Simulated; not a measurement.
# BiBr3: which structure is lowest

2 trial structures of BiBr3 are relaxed, then compared.

Program: an electronic-structure code. Level of theory: DFT PBE, scalar-relativistic, plane waves, PAW. These are calculated values, not measurements.

## 1. The structure to begin with

Symmetry: Pm-3m, No. 221, cubic system. Conventional cell: a = 5.159 Å, b = 5.159 Å, c = 5.159 Å, α = 90.00°, β = 90.00°, γ = 90.00°. Around Bi (site symmetry m-3m) lie 12 Br at 3.65 Å. Br (site symmetry 4/mmm) is surrounded by 4 Bi at 3.65 Å and 8 Br at 3.65 Å.

As a file:

```cif
data_structure
_symmetry_space_group_name_H-M 'P 1'
_symmetry_Int_Tables_number 1
_cell_length_a 5.1591
_cell_length_b 5.1591
_cell_length_c 5.1591
_cell_angle_alpha 90.000
_cell_angle_beta 90.000
_cell_angle_gamma 90.000
_cell_volume 137.32
loop_
_atom_site_label
_atom_site_type_symbol
_atom_site_fract_x
_atom_site_fract_y
_atom_site_fract_z
_atom_site_occupancy
Bi1 Bi 0.00000 0.00000 0.00000 1
Br1 Br 0.00000 0.50000 0.50000 1
Br2 Br 0.50000 0.00000 0.50000 1
Br3 Br 0.50000 0.50000 0.00000 1
```

This is candidate A: Cu3Au (L1_2) type (Pm-3m, No. 221).

## 2. Probe: one point at the start (candidate A)

The input, input.yaml:

```yaml
crystal:
  lattice:
    - [5.159101005, 0.0, 0.0]
    - [0.0, 5.159101005, 0.0]
    - [0.0, 0.0, 5.159101005]
  atoms:
    - { symbol: Bi, position: [0.0, 0.0, 0.0] }
    - { symbol: Br, position: [0.0, 0.5, 0.5] }
    - { symbol: Br, position: [0.5, 0.0, 0.5] }
    - { symbol: Br, position: [0.5, 0.5, 0.0] }
basis:
  ecutwfc: 420
kpoints:
  mp_grid: { grid: [4, 4, 4] }
hamiltonian:
  xc: pbe
scf:
  occupations: { method: gaussian, width: 0.1 }
  lower_state_search: "off"
output:
  forces: true
  stress: true
  eigenvalues: true
```

Launch:

```sh
$ dft run input.yaml --threads 1 --pin off --max-ram 2560MiB --backend cpu --events-out ev --progress --plain --runs-dir out
```

What it wrote, shortened:

```text
[...]
SCF converged after 7 iterations
Free energy (F): -20745.606836 eV
[...]
E sigma→0 (E₀):  -20745.599695 eV
Entropy (-TS):   -0.014283 eV (-3.571 meV/atom)
Fermi energy:    3.719699 eV
[...]
--- Forces (eV/Å), atoms counted from 1 ---
  atom   1  Bi    -0.00000000     0.00000000     0.00000000
  atom   2  Br     0.00000000    -0.00000000    -0.00000000
  atom   3  Br     0.00000000    -0.00000000     0.00000000
  atom   4  Br     0.00000000    -0.00000000    -0.00000000
[...]
--- Stress (GPa, compression-positive) ---
       -5.512112       0.000000      -0.000000
        0.000000      -5.512112       0.000000
        0.000000       0.000000      -5.512112
  P = ⅓ Tr σ = -5.5121 GPa (-55.121 kbar)
--- Band table (eV; the first three rows and the last of 10) ---
  k-point 0: bands = ["-20.2135", "-20.2135", "-20.2070", "-20.2070", "-20.2070", "-10.3169", "-9.4243", "-9.4243", "-6.7877", "0.6355", "0.6355", "0.6355", "2.5648", "2.5648", "2.5648", "3.4116", "3.4116", "3.4116", "5.4606", "5.4606", "5.4606", "9.2987"]
[...]
```

Run time: 2 s. Hardware: 1 thread of Arm Neoverse V1, shared host; peak memory 0.34 GiB.

The probe gives pressure -5.5 GPa, largest force 0.00 eV/Å, gap on this mesh none (metal). Stress or forces are large, so a loose relaxation on a coarse mesh comes first.

## 3. Rough relaxation on the coarse mesh (candidate A)

input.yaml, as its differences from that of step 2:

```diff
@@ -23 +23,6 @@
   eigenvalues: true
+relax:
+  adjacent_minimum: "off"
+  f_tol: 0.04
+  max_steps: 70
+  cell: { stress_tol: 0.4 }
```

Launch:

```sh
$ dft run input.yaml --threads 1 --pin off --max-ram 2560MiB --backend cpu --events-out ev --progress --plain --runs-dir out
```

What it wrote:

```text
Warning: RAYON_NUM_THREADS=1 ignored (pool sized by the plan → 1); use --threads N
Engine: dft, aarch64-unknown-linux-gnu
Pseudopotentials: kind: paw
Pseudopotential: Bi, paw, valence charge 15, recommended cutoff 420 eV (normal), Bi.paw
Pseudopotential: Br, paw, valence charge 7, recommended cutoff 420 eV (normal), Br.paw
Functional definition: PBE
  parameter kappa = 0.804
  parameter beta = 0.06672455060314922
  exchange = pbe_x(kappa = kappa, mu = beta*pi^2/3)
  correlation = pbe_c(beta = beta)
Crystal: 4 atoms, lattice volume = 137.316 Å³
Basis set: ecut = 420 eV, 2721 PW (Γ), exchange–correlation on 72×72×72 points (8 copies of the dense FFT grid, shifted against one another)
Bands: 22, of which v1, the nominal top of the filled ones, is band 18 counted from 1 (17 counted from 0)
Symmetry: 48 space group operations
Space group: Pm-3m (ITA 221), of the structure as read, at distance tolerance 5.2e-5 Å
k-points: 10 of 64
Non-local potential: Bi, projectors of the file, l = 0: 2, l = 1: 2, l = 2: 2, l = 3: 2
Non-local potential: Br, projectors of the file, l = 0: 2, l = 1: 2, l = 2: 2
PAW form: soft (Blöchl's): semilocal exchange-correlation on the pseudo side does not see the compensation charge
PAW one-centre angular grid: Bi, 590 points (default); XC on 64 Gauss nodes
PAW one-centre angular grid: Br, 110 points (default); XC on 64 Gauss nodes
Initial density: superposition of atomic densities (neutral atoms: chi_scale 0, normalization atom), corrected by the library's trained network
Initial wavefunctions: pseudopotential atomic-orbital guess
Functional: x = pbe(κ = 0.804, μ = 0.2195149727645171), c = pbe(β = 0.06672455060314922)
SCF iter   1: F=—  HF=-20745.610155 eV  |F-HF|=—  |Δ(HF+E_count)|=         —  Δρ=2.88e-3  dr2=2.68e-2  ethr=1.77e-3  ⟨swp⟩=7.7  Hψ=1231  notcnv=0
preconditioner: auto → Resta (q_TF=auto, 2.183 Å⁻¹)  ε∞=5.5  [insulator: Δε(μ)=0.254 eV  Ē_g=7.643 eV  σ=0.100 eV  W_gap=0.90  n_scr=26 (ndim 8)  ℏωp=16.2 eV  f_vac=0.004  D(μ)=2.98/eV (n_scr^D=18)  ε∞_Penn≈5.5]
SCF iter   2: F=—  HF=-20745.607008 eV  |F-HF|=—  |Δ(HF+E_count)|=   3.15e-3  Δρ=1.32e-3  dr2=5.22e-3  ethr=7.45e-5  ⟨swp⟩=1.5  Hψ=320  notcnv=0
SCF iter   3: F=—  HF=-20745.606809 eV  |F-HF|=—  |Δ(HF+E_count)|=   1.99e-4  Δρ=2.23e-4  dr2=9.85e-5  ethr=1.45e-5  ⟨swp⟩=1.6  Hψ=251  notcnv=0
SCF iter   4: F=—  HF=-20745.606804 eV  |F-HF|=—  |Δ(HF+E_count)|=   5.58e-6  Δρ=9.26e-5  dr2=1.72e-5  ethr=2.74e-7  ⟨swp⟩=3.0  Hψ=414  notcnv=0
SCF iter   5: F=—  HF=-20745.606835 eV  |F-HF|=—  |Δ(HF+E_count)|=   3.15e-5  Δρ=4.75e-5  dr2=4.69e-6  ethr=4.78e-8  ⟨swp⟩=2.4  Hψ=382  notcnv=0
SCF iter   6: F=—  HF=-20745.606836 eV  |F-HF|=—  |Δ(HF+E_count)|=   1.20e-6  Δρ=6.64e-6  dr2=1.08e-7  ethr=1.30e-8  ⟨swp⟩=2.5  Hψ=330  notcnv=0
SCF iter   7: F=-20745.606836 eV  HF=-20745.606836 eV  |F-HF|=1.47e-8  |Δ(HF+E_count)|=   6.81e-8  Δρ=3.90e-6  dr2=2.97e-8  ethr=2.78e-10  ⟨swp⟩=6.7  Hψ=984  notcnv=0
SCF 1 converged in 7 iterations: F = -20745.606836 eV  dr2 = 2.97e-8
relax step   1: F+E_penalty+E_count = -20745.60683648 eV  Δ(F+E_penalty+E_count) = +0.000e0 eV  max|allowed force component| = 1.658e-29 eV/Å  Δτ_max = 0.0000 Å  P = -5.512 GPa  Ω = 137.316 Å³  (7 SCF iters, dr2 threshold 1.00e-7 eV, accepted)
Crystal: 4 atoms, lattice volume = 118.197 Å³
Basis set: ecut = 420 eV, 2325 PW (Γ), exchange–correlation on 72×72×72 points (8 copies of the dense FFT grid, shifted against one another)
Initial density: handed on by an earlier stage of this run
Initial wavefunctions: those handed on with the density
iter 1 solved again at ethr=2.46e-4 eV; its pass at ethr=3.10e-3 eV (dr2=8.87e-2 eV) is discarded
SCF iter   1: F=—  HF=-20746.166432 eV  |F-HF|=—  |Δ(HF+E_count)|=         —  Δρ=4.54e-3  dr2=8.85e-2  ethr=2.46e-4  ⟨swp⟩=1.4  Hψ=1459  notcnv=0
preconditioner: auto → Resta (q_TF=auto, 2.238 Å⁻¹)  ε∞=5.5  [insulator: Δε(μ)=0.339 eV  Ē_g=8.205 eV  σ=0.100 eV  W_gap=0.92  n_scr=26 (ndim 8)  ℏωp=17.4 eV  f_vac=0.000  D(μ)=2.69/eV (n_scr^D=18)  ε∞_Penn≈5.5]
SCF iter   2: F=—  HF=-20746.151849 eV  |F-HF|=—  |Δ(HF+E_count)|=   1.46e-2  Δρ=2.28e-3  dr2=1.87e-2  ethr=2.46e-4  ⟨swp⟩=1.0  Hψ=220  notcnv=0
SCF iter   3: F=—  HF=-20746.148560 eV  |F-HF|=—  |Δ(HF+E_count)|=   3.29e-3  Δρ=5.63e-4  dr2=6.53e-4  ethr=5.19e-5  ⟨swp⟩=1.5  Hψ=238  notcnv=0
SCF iter   4: F=—  HF=-20746.148621 eV  |F-HF|=—  |Δ(HF+E_count)|=   6.14e-5  Δρ=1.54e-4  dr2=2.39e-5  ethr=1.82e-6  ⟨swp⟩=2.8  Hψ=416  notcnv=0
SCF iter   5: F=—  HF=-20746.148589 eV  |F-HF|=—  |Δ(HF+E_count)|=   3.17e-5  Δρ=5.21e-5  dr2=4.74e-6  ethr=6.63e-8  ⟨swp⟩=2.8  Hψ=379  notcnv=0
SCF iter   6: F=—  HF=-20746.148591 eV  |F-HF|=—  |Δ(HF+E_count)|=   1.81e-6  Δρ=1.73e-5  dr2=9.51e-7  ethr=1.32e-8  ⟨swp⟩=2.3  Hψ=321  notcnv=0
SCF iter   7: F=-20746.148591 eV  HF=-20746.148591 eV  |F-HF|=3.74e-9  |Δ(HF+E_count)|=   3.07e-8  Δρ=2.90e-6  dr2=1.91e-8  ethr=1.11e-9  ⟨swp⟩=6.7  Hψ=1034  notcnv=0
SCF 2 converged in 7 iterations: F = -20746.148591 eV  dr2 = 1.91e-8
relax step   2: F+E_penalty+E_count = -20746.14859123 eV  Δ(F+E_penalty+E_count) = -5.418e-1 eV  max|allowed force component| = 2.909e-30 eV/Å  Δτ_max = 0.0000 Å  P = -3.042 GPa  Ω = 118.197 Å³  energy of the carried Pulay correction = +1.901e-3 eV  (7 SCF iters, dr2 threshold 4.00e-7 eV, accepted)
Crystal: 4 atoms, lattice volume = 100.978 Å³
Basis set: ecut = 420 eV, 1935 PW (Γ), exchange–correlation on 72×72×72 points (8 copies of the dense FFT grid, shifted against one another)
iter 1 solved again at ethr=2.96e-4 eV; its pass at ethr=3.10e-3 eV (dr2=1.06e-1 eV) is discarded
SCF iter   1: F=—  HF=-20746.218917 eV  |F-HF|=—  |Δ(HF+E_count)|=         —  Δρ=5.42e-3  dr2=1.07e-1  ethr=2.96e-4  ⟨swp⟩=1.1  Hψ=1474  notcnv=0
preconditioner: auto → Resta (q_TF=auto, 2.297 Å⁻¹)  ε∞=5.5  [insulator: Δε(μ)=0.427 eV  Ē_g=8.910 eV  σ=0.100 eV  W_gap=0.90  n_scr=18 (ndim 8)  ℏωp=18.8 eV  f_vac=0.000  D(μ)=2.51/eV (n_scr^D=18)  ε∞_Penn≈5.5]
SCF iter   2: F=—  HF=-20746.197494 eV  |F-HF|=—  |Δ(HF+E_count)|=   2.14e-2  Δρ=3.06e-3  dr2=3.11e-2  ethr=2.96e-4  ⟨swp⟩=1.0  Hψ=220  notcnv=0
SCF iter   3: F=—  HF=-20746.190885 eV  |F-HF|=—  |Δ(HF+E_count)|=   6.61e-3  Δρ=9.74e-4  dr2=2.25e-3  ethr=8.65e-5  ⟨swp⟩=2.2  Hψ=326  notcnv=0
SCF iter   4: F=—  HF=-20746.190625 eV  |F-HF|=—  |Δ(HF+E_count)|=   2.61e-4  Δρ=2.66e-4  dr2=1.17e-4  ethr=6.24e-6  ⟨swp⟩=2.4  Hψ=349  notcnv=0
SCF iter   5: F=—  HF=-20746.190618 eV  |F-HF|=—  |Δ(HF+E_count)|=   6.93e-6  Δρ=1.20e-4  dr2=4.20e-5  ethr=3.25e-7  ⟨swp⟩=1.6  Hψ=257  notcnv=0
SCF iter   6: F=-20746.190614 eV  HF=-20746.190613 eV  |F-HF|=1.52e-7  |Δ(HF+E_count)|=   4.65e-6  Δρ=1.18e-5  dr2=2.40e-7  ethr=1.11e-9  ⟨swp⟩=7.7  Hψ=1442  notcnv=0
SCF 3 converged in 6 iterations: F = -20746.190614 eV  dr2 = 2.40e-7
relax step   3: F+E_penalty+E_count = -20746.19061353 eV  Δ(F+E_penalty+E_count) = -4.202e-2 eV  max|allowed force component| = 1.745e-29 eV/Å  Δτ_max = 0.0000 Å  P = +3.271 GPa  Ω = 100.978 Å³  energy of the carried Pulay correction = +3.876e-3 eV  (6 SCF iters, dr2 threshold 4.00e-7 eV, accepted)
Crystal: 4 atoms, lattice volume = 109.222 Å³
Basis set: ecut = 420 eV, 2103 PW (Γ), exchange–correlation on 72×72×72 points (8 copies of the dense FFT grid, shifted against one another)
iter 1 solved again at ethr=1.04e-4 eV; its pass at ethr=3.10e-3 eV (dr2=3.76e-2 eV) is discarded
SCF iter   1: F=—  HF=-20746.263239 eV  |F-HF|=—  |Δ(HF+E_count)|=         —  Δρ=2.95e-3  dr2=3.58e-2  ethr=1.04e-4  ⟨swp⟩=2.0  Hψ=1392  notcnv=0
preconditioner: auto → Resta (q_TF=auto, 2.268 Å⁻¹)  ε∞=5.4  [insulator: Δε(μ)=0.164 eV  Ē_g=8.669 eV  σ=0.100 eV  W_gap=0.62  n_scr=18 (ndim 8)  ℏωp=18.1 eV  f_vac=0.000  D(μ)=1.78/eV (n_scr^D=6)  ε∞_Penn≈5.4]
SCF iter   2: F=—  HF=-20746.255037 eV  |F-HF|=—  |Δ(HF+E_count)|=   8.20e-3  Δρ=1.23e-3  dr2=2.94e-3  ethr=9.95e-5  ⟨swp⟩=1.4  Hψ=224  notcnv=0
SCF iter   3: F=—  HF=-20746.254379 eV  |F-HF|=—  |Δ(HF+E_count)|=   6.58e-4  Δρ=6.73e-4  dr2=6.73e-4  ethr=8.17e-6  ⟨swp⟩=2.7  Hψ=385  notcnv=0
SCF iter   4: F=—  HF=-20746.254259 eV  |F-HF|=—  |Δ(HF+E_count)|=   1.20e-4  Δρ=1.75e-4  dr2=1.06e-4  ethr=1.87e-6  ⟨swp⟩=2.0  Hψ=328  notcnv=0
SCF iter   5: F=—  HF=-20746.254252 eV  |F-HF|=—  |Δ(HF+E_count)|=   7.30e-6  Δρ=6.46e-5  dr2=1.06e-5  ethr=2.94e-7  ⟨swp⟩=2.4  Hψ=353  notcnv=0
SCF iter   6: F=—  HF=-20746.254252 eV  |F-HF|=—  |Δ(HF+E_count)|=   3.63e-9  Δρ=2.54e-5  dr2=2.04e-6  ethr=2.95e-8  ⟨swp⟩=1.8  Hψ=275  notcnv=0
SCF iter   7: F=-20746.254252 eV  HF=-20746.254252 eV  |F-HF|=1.26e-8  |Δ(HF+E_count)|=   1.98e-7  Δρ=2.72e-6  dr2=1.20e-8  ethr=1.11e-9  ⟨swp⟩=6.9  Hψ=1149  notcnv=0
SCF 4 converged in 7 iterations: F = -20746.254252 eV  dr2 = 1.20e-8
relax step   4: F+E_penalty+E_count = -20746.25425177 eV  Δ(F+E_penalty+E_count) = -6.364e-2 eV  max|allowed force component| = 4.750e-30 eV/Å  Δτ_max = 0.0000 Å  P = -0.483 GPa  Ω = 109.222 Å³  energy of the carried Pulay correction = +2.896e-3 eV  (7 SCF iters, dr2 threshold 4.00e-7 eV, accepted)
Crystal: 4 atoms, lattice volume = 107.964 Å³
iter 1 solved again at ethr=2.74e-6 eV; its pass at ethr=3.10e-3 eV (dr2=9.85e-4 eV) is discarded
SCF iter   1: F=—  HF=-20746.256573 eV  |F-HF|=—  |Δ(HF+E_count)|=         —  Δρ=4.74e-4  dr2=9.29e-4  ethr=2.74e-6  ⟨swp⟩=2.5  Hψ=1317  notcnv=0
preconditioner: auto → Resta (q_TF=auto, 2.272 Å⁻¹)  ε∞=5.4  [insulator: Δε(μ)=0.303 eV  Ē_g=8.665 eV  σ=0.100 eV  W_gap=0.77  n_scr=18 (ndim 8)  ℏωp=18.2 eV  f_vac=0.000  D(μ)=2.26/eV (n_scr^D=18)  ε∞_Penn≈5.4]
SCF iter   2: F=—  HF=-20746.256426 eV  |F-HF|=—  |Δ(HF+E_count)|=   1.47e-4  Δρ=2.58e-4  dr2=2.47e-4  ethr=2.58e-6  ⟨swp⟩=1.0  Hψ=220  notcnv=0
SCF iter   3: F=—  HF=-20746.256363 eV  |F-HF|=—  |Δ(HF+E_count)|=   6.23e-5  Δρ=4.02e-5  dr2=2.26e-6  ethr=6.87e-7  ⟨swp⟩=1.4  Hψ=224  notcnv=0
iter 4 did not close the SCF: its close was put off for the readings that it lacked (scf_convergence_deferred on its scf_iter line)
SCF iter   4: F=-20746.256364 eV  HF=-20746.256364 eV  |F-HF|=2.85e-8  |Δ(HF+E_count)|=   7.26e-7  Δρ=1.01e-5  dr2=1.56e-7  ethr=6.28e-9  ⟨swp⟩=2.4  Hψ=406  notcnv=0
iter 5 did not close the SCF: its close was put off for the readings that it lacked (scf_convergence_deferred on its scf_iter line)
SCF iter   5: F=-20746.256364 eV  HF=-20746.256364 eV  |F-HF|=4.50e-9  |Δ(HF+E_count)|=   4.70e-8  Δρ=2.67e-6  dr2=1.05e-8  ethr=4.34e-10  ⟨swp⟩=2.2  Hψ=333  notcnv=0
SCF iter   6: F=-20746.256364 eV  HF=-20746.256364 eV  |F-HF|=1.38e-10  |Δ(HF+E_count)|=   7.64e-9  Δρ=4.53e-7  dr2=3.07e-10  ethr=2.93e-11  ⟨swp⟩=2.3  Hψ=733  notcnv=0
SCF 5 converged in 6 iterations: F = -20746.256364 eV  dr2 = 3.07e-10
relax step   5: F+E_penalty+E_count = -20746.25636401 eV  Δ(F+E_penalty+E_count) = -2.112e-3 eV  max|allowed force component| = 3.985e-30 eV/Å  Δτ_max = 0.0000 Å  P = -0.012 GPa  Ω = 107.964 Å³  energy of the carried Pulay correction = +3.041e-3 eV  (6 SCF iters, dr2 threshold 4.00e-7 eV, accepted)
Basis set: ecut = 420 eV, 2103 PW (Γ), exchange–correlation on 64×64×64 points (8 copies of the dense FFT grid, shifted against one another)
Initial wavefunctions: pseudopotential atomic-orbital guess (no wavefunctions were taken with the density)
iter 1 solved again at ethr=1.85e-7 eV; its pass at ethr=3.10e-3 eV (dr2=6.66e-5 eV) is discarded
SCF iter   1: F=—  HF=-20746.253189 eV  |F-HF|=—  |Δ(HF+E_count)|=         —  Δρ=1.85e-4  dr2=5.95e-6  ethr=1.85e-7  ⟨swp⟩=4.1  Hψ=1917  notcnv=0
preconditioner: auto → Resta (q_TF=auto, 2.272 Å⁻¹)  ε∞=5.4  [insulator: Δε(μ)=0.288 eV  Ē_g=8.672 eV  σ=0.100 eV  W_gap=0.75  n_scr=18 (ndim 8)  ℏωp=18.2 eV  f_vac=0.000  D(μ)=2.14/eV (n_scr^D=18)  ε∞_Penn≈5.4]
SCF iter   2: F=—  HF=-20746.253203 eV  |F-HF|=—  |Δ(HF+E_count)|=   1.34e-5  Δρ=9.56e-5  dr2=1.44e-6  ethr=1.65e-8  ⟨swp⟩=2.7  Hψ=414  notcnv=0
SCF iter   3: F=—  HF=-20746.253221 eV  |F-HF|=—  |Δ(HF+E_count)|=   1.87e-5  Δρ=9.88e-6  dr2=4.07e-8  ethr=4.00e-9  ⟨swp⟩=2.0  Hψ=398  notcnv=0
iter 4 did not close the SCF: its close was put off for the readings that it lacked (scf_convergence_deferred on its scf_iter line)
SCF iter   4: F=-20746.253221 eV  HF=-20746.253221 eV  |F-HF|=1.75e-10  |Δ(HF+E_count)|=   3.32e-8  Δρ=7.51e-7  dr2=7.15e-10  ethr=1.13e-10  ⟨swp⟩=2.7  Hψ=347  notcnv=0
iter 5 did not close the SCF: its close was put off for the readings that it lacked (scf_convergence_deferred on its scf_iter line)
SCF iter   5: F=-20746.253221 eV  HF=-20746.253221 eV  |F-HF|=3.64e-12  |Δ(HF+E_count)|=  6.51e-10  Δρ=1.59e-7  dr2=2.78e-11  ethr=1.98e-12  ⟨swp⟩=2.3  Hψ=333  notcnv=0
SCF iter   6: F=-20746.253221 eV  HF=-20746.253221 eV  |F-HF|=7.28e-12  |Δ(HF+E_count)|=  2.18e-11  Δρ=2.42e-8  dr2=1.02e-12  ethr=1.00e-12  ⟨swp⟩=3.4  Hψ=793  notcnv=0
SCF 6 converged in 6 iterations: F = -20746.253221 eV  dr2 = 1.02e-12
relax step   6: F+E_penalty+E_count = -20746.25322133 eV  Δ(F+E_penalty+E_count) = +3.143e-3 eV  max|allowed force component| = 3.681e-30 eV/Å  Δτ_max = 0.0000 Å  P = -0.019 GPa  Ω = 107.964 Å³  stress off target by 1.95e-2 GPa  SCF on the basis re-selected at this cell (its energy is not comparable with the rows above)  (6 SCF iters)
basis re-selected at this cell: Δ(F+E_penalty+E_count) = +3.143e-3 eV, ΔP = -0.007 GPa vs the last step (what re-selecting the basis moved, of the pressure what is left beyond the Pulay correction that the steps carried, after the strain that the cell walked since its last selection, with what the two solves' SCF thresholds leave and, on support functions, any second-order correction that the steps lacked; it is no measure of the basis error at this ecutwfc). The dense FFT grid was sized anew with the basis: this SCF ran on 32×32×32 points, the steps before it on 36×36×36, so part of this shift can come from that change (see relax.cell in the input reference). This SCF's stress stands 1.95e-2 GPa from its target on what of the cell is left free (relax.cell.stress_tol is 4.00e-1 GPa) and its largest allowed force component is 3.68e-30 eV/Å (relax.f_tol is 4.00e-2 eV/Å): within both
SCF converged after 6 iterations
Free energy (F): -20746.253221 eV
Harris-Foulkes:  -20746.253221 eV  (|F-HF|=7.28e-12)
Internal energy: -20746.242538 eV  (E = F + TS)
E sigma→0 (E₀):  -20746.247880 eV
Entropy (-TS):   -0.010684 eV (-2.671 meV/atom)
Fermi energy:    6.618792 eV
--- Per-component energies (eV) ---
  E_band       = -142.062988
  E_kinetic    = 697.096304
  E_local      = -2083.655724  (includes V_loc(G=0)·N_el)
  E_nonlocal   = 773.217500
  E_hartree    = 622.177851
  E_xc         = -941.716710
  E_vxc        = -451.002532  (∫ρ·V_xc dr)
  E_paw        = -17403.594346  (= ΣΔE_a)
  E_vpaw       = -322.073815  (= ΣTr[D̂ρ^β])
  E_aug_tail   = -0.000426  (compensation charges beyond the density's cutoff)
  E_ewald      = -2409.766988
  E_smearing   = -0.010684  (= −TS)
  E_closure    = 0.000000  (closes the sum)
  Σ components = -20746.253221   (vs F -20746.253221, Δ=0.00e0)
--- Forces (eV/Å), atoms counted from 1 ---
  atom   1  Bi     0.00000000    -0.00000000     0.00000000
  atom   2  Br    -0.00000000    -0.00000000     0.00000000
  atom   3  Br     0.00000000    -0.00000000     0.00000000
  atom   4  Br    -0.00000000     0.00000000    -0.00000000
  max |Σ_I F_I| component: 2.10e-30 eV/Å
--- Stress (GPa, compression-positive) ---
       -0.019476       0.000000      -0.000000
        0.000000      -0.019476      -0.000000
        0.000000      -0.000000      -0.019476
  P = ⅓ Tr σ = -0.0195 GPa (-0.195 kbar)
--- Band table (eV; the first three rows and the last of 10) ---
  k-point 0: bands = ["-17.0576", "-17.0576", "-17.0477", "-17.0477", "-17.0477", "-8.5572", "-6.8364", "-6.8364", "-3.5606", "2.3276", "2.3276", "2.3276", "5.0669", "5.0669", "5.0669", "6.2393", "6.2393", "6.2393", "9.3435", "9.3435", "9.3435", "11.8651"]
  k-point 1: bands = ["-17.0573", "-17.0555", "-17.0484", "-17.0484", "-17.0477", "-8.3363", "-7.0832", "-6.8264", "-3.7646", "2.6677", "2.6677", "3.1530", "4.7037", "4.7037", "4.7700", "5.8008", "6.1153", "6.1153", "7.8456", "8.7432", "8.7432", "12.9721"]
  k-point 2: bands = ["-17.0570", "-17.0534", "-17.0492", "-17.0492", "-17.0476", "-7.8979", "-7.5570", "-6.8163", "-3.9286", "3.5377", "3.5377", "3.6663", "3.6663", "4.5127", "4.8098", "4.8964", "6.2472", "6.2472", "6.3693", "8.1806", "8.1806", "14.7402"]
  k-point 9: bands = ["-17.0516", "-17.0516", "-17.0516", "-17.0507", "-17.0507", "-7.2974", "-7.2974", "-7.2974", "-3.9761", "1.5908", "1.5908", "1.5908", "2.1969", "6.4284", "6.4284", "6.4284", "6.9101", "6.9101", "9.5781", "9.5781", "9.5781", "14.2357"]
--- Relaxed structure (5 steps of the walk, 5 accepted, 1 SCFs on fresh bases) ---
  F+E_penalty+E_count = -20746.25322133 eV   max|allowed force component| = 3.681e-30 eV/Å   (the final SCF, on the basis selected at the relaxed cell)
  cell:  # Å, volume = 107.9643 Å³
    - [4.76167794089446, -1.2839532962581573e-33, 4.3654412072777355e-33]
    - [-7.703719777548943e-34, 4.76167794089446, -7.703719777548943e-34]
    - [2.3111159332646834e-33, -7.703719777548943e-34, 4.76167794089446]
  atoms:
    - { symbol: Bi, position: [-9.332681907131535e-36, 2.381778195204732e-36, 1.555446984627286e-36] }
    - { symbol: Br, position: [5.288519747705802e-35, 0.5, 0.5] }
    - { symbol: Br, position: [0.5, 8.263312105674699e-37, 0.5] }
    - { symbol: Br, position: [0.5, 0.5, 1.5554469846354066e-36] }
```

Wall time 14 s (1 thread of Arm Neoverse V1, shared host); peak memory 0.35 GiB.

Relaxation path:

| step | E - E(step 1) (eV/cell) | largest force component (eV/Å) | pressure (GPa) | volume (Å³) |
| --- | --- | --- | --- | --- |
| 1 | 0.0000 | 0.0000 | -5.51 | 137.32 |
| 2 | -0.5418 | 0.0000 | -3.04 | 118.20 |
| 3 | -0.5838 | 0.0000 | 3.27 | 100.98 |
| 4 | -0.6474 | 0.0000 | -0.48 | 109.22 |
| 5 | -0.6495 | 0.0000 | -0.01 | 107.96 |
| 6 | -0.6464 | 0.0000 | -0.02 | 107.96 |

Step 1 is the start. Step 6 repeats the geometry before it on a plane-wave basis chosen anew for that cell, so its energy need not be comparable with the rows above.

|  | before | after | change |
| --- | --- | --- | --- |
| a (Å) | 5.159 | 4.762 | -7.7 % |
| b (Å) | 5.159 | 4.762 | -7.7 % |
| c (Å) | 5.159 | 4.762 | -7.7 % |
| volume (Å³/atom) | 34.33 | 26.99 | -21.4 % |
| shortest distance (Å) | 3.648 | 3.367 | -7.7 % |
| space group (0.01 Å) | Pm-3m | Pm-3m | same |

Forces and stress were held to the start's 48 operations: a distortion of lower symmetry was not tested.

[end of part 1 of 3]
